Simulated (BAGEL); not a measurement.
# GeSiH5F (SMILES F[SiH2][GeH3]): RI-MP2/cc-pVDZ (density fitting with qzvpp-jkfit)

Aim: the energy change on altering one bond length of GeSiH5F at RI-MP2/cc-pVDZ (density fitting with qzvpp-jkfit), from 2 runs. 

The results are computed with BAGEL 1.2.2.

2 further runs of the same task are left out: 2 that didn't finish. Runs told in other sessions of the task aren't counted.

## 1. The structure to begin with

GeSiH5F: 8 atoms, total charge 0, spin state singlet. SMILES: `F[SiH2][GeH3]`. The shape is that of a PBE0-D4/def2-TZVP optimisation.

Bond lengths: F1–Si2 1.606 Å, Si2–Ge3 2.380 Å, Si2–H4 1.485 Å, Si2–H5 1.486 Å, Ge3–H6 1.536 Å, Ge3–H7 1.539 Å, Ge3–H8 1.536 Å. Some angles: F1–Si2–Ge3 109.6°, F1–Si2–H4 107.7°, F1–Si2–H5 107.7°, Ge3–Si2–H4 111.2°, Ge3–Si2–H5 111.2°, Si2–Ge3–H6 110.9°, Si2–Ge3–H7 108.9°, Si2–Ge3–H8 110.9°, H4–Si2–H5 109.2°, H6–Ge3–H7 108.5°.

## 2. A single-point energy at RI-MP2/cc-pVDZ (density fitting with qzvpp-jkfit)

Input file job.json:

```json
{ "bagel": [

{
  "title": "molecule",
  "basis": "cc-pvdz.json",
  "df_basis": "qzvpp-jkfit",
  "angstrom": true,
  "geometry": [
    { "atom": "F", "xyz": [      -1.938100,       1.112400,      -0.414200 ] },
    { "atom": "Si", "xyz": [      -0.486300,       0.615800,      -0.887500 ] },
    { "atom": "Ge", "xyz": [       0.536200,      -0.636700,       0.858900 ] },
    { "atom": "H", "xyz": [      -0.666700,      -0.210900,      -2.108300 ] },
    { "atom": "H", "xyz": [       0.315100,       1.819700,      -1.226800 ] },
    { "atom": "H", "xyz": [       0.716700,       0.223700,       2.118800 ] },
    { "atom": "H", "xyz": [       1.922000,      -1.110700,       0.387600 ] },
    { "atom": "H", "xyz": [      -0.306700,      -1.870500,       1.215900 ] }
  ]
},

{
  "title": "hf"
},

{
  "title": "mp2",
  "ncore": 15
}

]}
```

The basis set cc-pVDZ is read from a file made from the Basis Set Exchange's data (not shown).

The run is started by

```
$ BAGEL_NUM_THREADS=1 BAGEL job.json > job.out
```

Log:

```text
* using 1 threads per process

  ===============================================================
  ===============================================================

  *** Geometry ***

  { "atom" : "F", "xyz" : [     -3.662478,      2.102131,     -0.782725 ] },
  { "atom" : "Si", "xyz" : [     -0.918974,      1.163693,     -1.677132 ] },
  { "atom" : "Ge", "xyz" : [      1.013271,     -1.203189,      1.623086 ] },
  { "atom" : "H", "xyz" : [     -1.259880,     -0.398543,     -3.984110 ] },
  { "atom" : "H", "xyz" : [      0.595453,      3.438735,     -2.318316 ] },
  { "atom" : "H", "xyz" : [      1.354367,      0.422732,      4.003952 ] },
  { "atom" : "H", "xyz" : [      3.632054,     -2.098919,      0.732458 ] },
  { "atom" : "H", "xyz" : [     -0.579579,     -3.534733,      2.297718 ] },

  Number of auxiliary basis functions:      561

  Since a DF basis is specified, we compute 2- and 3-index integrals:
    o Being stored without compression. Storage requirement is 0.032 GB

  Number of basis functions:       84
  Number of electrons      :       60

    * METHOD: MOLECULE                             0.34

  *** RHF ***

  === Nuclear Repulsion ===
   256.9068552721

      * DIIS with orbital gradients will be used.

  === RHF iteration (cc-pvdz.json) ===
      0      -2466.51479875          0.01156451           0.11
      1      -2466.61471367          0.00726315           0.10
      2      -2466.65907340          0.00124150           0.10
      3      -2466.66061971          0.00019000           0.10
      4      -2466.66065008          0.00004047           0.10
      5      -2466.66065222          0.00000748           0.11
      6      -2466.66065231          0.00000178           0.10
      7      -2466.66065231          0.00000054           0.10
      8      -2466.66065231          0.00000020           0.10
      9      -2466.66065231          0.00000007           0.11
     10      -2466.66065231          0.00000002           0.11
     11      -2466.66065231          0.00000001           0.10
    * SCF iteration converged.

    * Permanent dipole moment:
           (   -0.533191,     0.192359,     0.151079) a.u.

    * METHOD: HF                                   1.51

  *** RHF ***

  === Nuclear Repulsion ===
   256.9068552721

      * DIIS with orbital gradients will be used.

  === RHF iteration (cc-pvdz.json) ===
      0      -2466.66065231          0.00000000           0.10
    * SCF iteration converged.

    * Permanent dipole moment:
           (   -0.533191,     0.192358,     0.151079) a.u.

  === DF-MP2 calculation ===

    * freezing 15 orbitals
    * 3-index integral transformation done
    * assembly done

      MP2 correlation energy:   -0.4072862776      0.05

      MP2 total energy:       -2467.0679385893

    * METHOD: MP2                                  0.27

  ===============================================================
```

It took 2.2 s on 1 thread of Arm Neoverse V1, shared host; peak memory 0.14 GiB.

## 3. The distorted shape at the same level

Input file input.json:

```json
{ "bagel": [

{
  "title": "molecule",
  "basis": "cc-pvdz.json",
  "df_basis": "qzvpp-jkfit",
  "angstrom": true,
  "geometry": [
    { "atom": "F", "xyz": [      -1.847895,       1.525773,       0.196235 ] },
    { "atom": "Si", "xyz": [      -0.396095,       1.029173,      -0.277065 ] },
    { "atom": "Ge", "xyz": [       0.626405,      -0.223327,       1.469335 ] },
    { "atom": "H", "xyz": [      -0.666700,      -0.210900,      -2.108300 ] },
    { "atom": "H", "xyz": [       0.405305,       2.233073,      -0.616365 ] },
    { "atom": "H", "xyz": [       0.806905,       0.637073,       2.729235 ] },
    { "atom": "H", "xyz": [       2.012205,      -0.697327,       0.998035 ] },
    { "atom": "H", "xyz": [      -0.216495,      -1.457127,       1.826335 ] }
  ]
},

{ "title": "hf" },

{ "title": "mp2", "ncore": 15 }

]}
```

The basis set cc-pVDZ is read from a file made from the Basis Set Exchange's data (not shown).

The run is started by

```
$ BAGEL_NUM_THREADS=1 BAGEL input.json > input.out
```

Log:

```text
* using 1 threads per process

  ===============================================================
  ===============================================================

  *** Geometry ***

  { "atom" : "F", "xyz" : [     -3.492015,      2.883293,      0.370830 ] },
  { "atom" : "Si", "xyz" : [     -0.748511,      1.944855,     -0.523577 ] },
  { "atom" : "Ge", "xyz" : [      1.183734,     -0.422027,      2.776641 ] },
  { "atom" : "H", "xyz" : [     -1.259880,     -0.398543,     -3.984110 ] },
  { "atom" : "H", "xyz" : [      0.765915,      4.219896,     -1.164761 ] },
  { "atom" : "H", "xyz" : [      1.524829,      1.203893,      5.157507 ] },
  { "atom" : "H", "xyz" : [      3.802516,     -1.317757,      1.886013 ] },
  { "atom" : "H", "xyz" : [     -0.409116,     -2.753571,      3.451273 ] },

  Number of auxiliary basis functions:      561

  Since a DF basis is specified, we compute 2- and 3-index integrals:
    o Being stored without compression. Storage requirement is 0.032 GB

  Number of basis functions:       84
  Number of electrons      :       60

    * METHOD: MOLECULE                             0.34

  *** RHF ***

  === Nuclear Repulsion ===
   253.9837686203

      * DIIS with orbital gradients will be used.

  === RHF iteration (cc-pvdz.json) ===
      0      -2466.43104955          0.01154893           0.10
      1      -2466.52893475          0.00755469           0.10
      2      -2466.57721935          0.00122422           0.10
      3      -2466.57887451          0.00020282           0.10
      4      -2466.57891410          0.00004557           0.10
      5      -2466.57891728          0.00000924           0.10
      6      -2466.57891744          0.00000227           0.10
      7      -2466.57891745          0.00000057           0.11
      8      -2466.57891745          0.00000017           0.10
      9      -2466.57891745          0.00000004           0.11
     10      -2466.57891745          0.00000001           0.11
     11      -2466.57891745          0.00000001           0.11
    * SCF iteration converged.

    * Permanent dipole moment:
           (   -0.681832,    -0.056323,    -0.436348) a.u.

    * METHOD: HF                                   1.48

  *** RHF ***

  === Nuclear Repulsion ===
   253.9837686203

      * DIIS with orbital gradients will be used.

  === RHF iteration (cc-pvdz.json) ===
      0      -2466.57891745          0.00000000           0.10
    * SCF iteration converged.

    * Permanent dipole moment:
           (   -0.681831,    -0.056323,    -0.436348) a.u.

  === DF-MP2 calculation ===

    * freezing 15 orbitals
    * 3-index integral transformation done
    * assembly done

      MP2 correlation energy:   -0.4126545481      0.05

      MP2 total energy:       -2466.9915719997

    * METHOD: MP2                                  0.27

  ===============================================================
```

It took 2.2 s on 1 thread of Arm Neoverse V1, shared host; peak memory 0.14 GiB.

## 4. What came out

Level: RI-MP2/cc-pVDZ (density fitting with qzvpp-jkfit), 15 core orbitals frozen.

| quantity | value |
| --- | --- |
| first shape: total energy | -2467.06794 Eh |
| first shape: correlation energy (15 core orbitals frozen) | -407.3 mEh |
| distorted shape: total energy | -2466.99157 Eh |
| distorted shape: correlation energy (15 core orbitals frozen) | -412.7 mEh |
| energy change with the Si2–H4 bond stretched from 1.485 to 2.228 Å | 2.078 eV |

In words: One bond (distorted shape) is far stretched, which a spin-restricted single reference describes badly; perturbation theory on it can break down and give far too much correlation. With the Si2–H4 bond stretched from 1.485 to 2.228 Å the energy rises by 2.08 eV (48 kcal/mol). The first shape isn't relaxed at this level, so the change isn't measured from a minimum. A restricted reference can't describe the breaking bond well at this length.
